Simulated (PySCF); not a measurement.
# H2O2Ra (Ra(OH)2): the cost of one run

Program: PySCF 2.14.0. Level of theory: PBE0, Ra CRENBL with ECP78, O def2-SVP, H def2-SVP; scalar-relativistic core potentials, no spin–orbit coupling. These are calculated values, not measurements.

1 further run of the same task is left out (for a known fault of the program).

## (1) The starting structure

5 atoms, charge 0, spin multiplicity 1.

Bond lengths: Ra1–O2 2.490 Å, Ra1–O4 2.490 Å, O2–H3 0.966 Å, O4–H5 0.966 Å. Angles: O2–Ra1–O4 131.8°, Ra1–O2–H3 158.8°, Ra1–O4–H5 158.8°.

As a file:

```xyz
5
H2O2Ra
Ra    0.0000    0.0000    0.0000
O     2.2731    0.0000    1.0173
H     3.2327   -0.0906    1.0764
O    -2.2731    0.0000    1.0173
H    -3.2327    0.0906    1.0764
```

Formal oxidation states: Ra +2.

## (2) SCF at the start, singlet

run.py (the lines that set the calculation)

```python
mol = gto.M(atom='''
Ra     0.00000     0.00000     0.00000
O      2.27310     0.00000     1.01730
H      3.23270    -0.09060     1.07640
O     -2.27310     0.00000     1.01730
H     -3.23270     0.09060     1.07640''',
    basis={'Ra': 'CRENBL', 'O': 'def2-SVP', 'H': 'def2-SVP'},
    ecp={'Ra': 'CRENBL'},
    charge=0, spin=0)
mf = dft.RKS(mol, xc='PBE0')
mf.grids.atom_grid = (50, 194)
mf = mf.density_fit()  # fitting sets: Ra AutoAux, O def2-universal-JKFIT, H def2-universal-JKFIT
mf.conv_tol = 1e-08; mf.max_cycle = 55
mf.kernel(dm0)  # dm0: free metal ions and neutral atoms
```

Run with:

```
OMP_NUM_THREADS=2 python run.py
```

What time and memory should one allow on 2 threads of Arm Neoverse V1, shared host?

About 1.4 s, with a peak of 0.35 GiB.
